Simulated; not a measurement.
# C7H6N2: the cost of one run

Computed with an electronic-structure code (the levels named in each step, unless a step's input says otherwise).

**1. The structure to begin with**

Bond lengths (14 of 15 bonds, heavy atoms first): C1–N2 1.169 Å, N2–C3 1.361 Å, C3–C4 1.390 Å, C4–C5 1.381 Å, C5–C6 1.388 Å, C6–C7 1.380 Å, C3–C8 1.408 Å, C7–C8 1.395 Å, C8–N9 1.370 Å, C4–H10 1.080 Å, C5–H11 1.079 Å, C6–H12 1.080 Å, C7–H13 1.080 Å, N9–H14 1.005 Å. Angles (14 of 22 angles, heavy atoms first): C1–N2–C3 178.8°, N2–C3–C4 120.0°, N2–C3–C8 119.1°, C4–C3–C8 121.0°, C3–C4–C5 120.0°, C4–C5–C6 119.6°, C5–C6–C7 120.7°, C6–C7–C8 120.9°, C3–C8–C7 117.8°, C3–C8–N9 120.7°, C7–C8–N9 121.5°, C3–C4–H10 118.9°, C5–C4–H10 121.1°, C4–C5–H11 120.0°.

As a file:

```xyz
15

C     1.9902   -1.8914   -1.3111
N     1.1354   -1.2686   -0.8138
C     0.1581   -0.5230   -0.2301
C    -1.0895   -1.0845    0.0167
C    -2.0801   -0.3315    0.6149
C    -1.8210    0.9850    0.9687
C    -0.5842    1.5484    0.7288
C     0.4349    0.8115    0.1248
N     1.6455    1.3779   -0.1754
H    -1.2643   -2.1118   -0.2666
H    -3.0482   -0.7669    0.8065
H    -2.5921    1.5775    1.4377
H    -0.3880    2.5742    1.0056
H     1.8894    2.2338    0.2914
H     2.4075    0.7601   -0.4019
```

**2. A rough first relaxation, PBE-D4/def2-SVP**

Input file input.yaml:

```yaml
crystal:
  periodic: [false, false, false]
  atoms:
    - { symbol: C, position_ang: [1.99022, -1.89142, -1.31113] }
    - { symbol: "N", position_ang: [1.13541, -1.26862, -0.81382] }
    - { symbol: C, position_ang: [0.15811, -0.52295, -0.23008] }
    - { symbol: C, position_ang: [-1.08949, -1.08451, 0.01665] }
    - { symbol: C, position_ang: [-2.08014, -0.33145, 0.61485] }
    - { symbol: C, position_ang: [-1.82099, 0.98499, 0.96869] }
    - { symbol: C, position_ang: [-0.58422, 1.54838, 0.72877] }
    - { symbol: C, position_ang: [0.43493, 0.81145, 0.1248] }
    - { symbol: "N", position_ang: [1.64545, 1.37789, -0.17542] }
    - { symbol: H, position_ang: [-1.26431, -2.1118, -0.26663] }
    - { symbol: H, position_ang: [-3.04824, -0.76691, 0.80655] }
    - { symbol: H, position_ang: [-2.59209, 1.5775, 1.4377] }
    - { symbol: H, position_ang: [-0.38801, 2.57416, 1.00564] }
    - { symbol: H, position_ang: [1.88941, 2.23382, 0.29139] }
    - { symbol: H, position_ang: [2.40749, 0.76006, -0.40188] }
basis:
  gaussian: { orbitals: def2-SVP }
hamiltonian:
  xc: pbe
  dispersion: d4
relax:
  f_tol: 0.03
  max_steps: 200
```

Launch:

```console
$ dft run input.yaml --threads 4 --pin off --max-ram 10240MiB --backend cpu --events-out ev --progress --plain --runs-dir out
```

Q: Estimate wall time and peak memory on 4 threads of Intel Xeon Platinum 8375C at 2.90GHz (Ice Lake), shared host.

About 18 s, with a peak of 0.24 GiB.
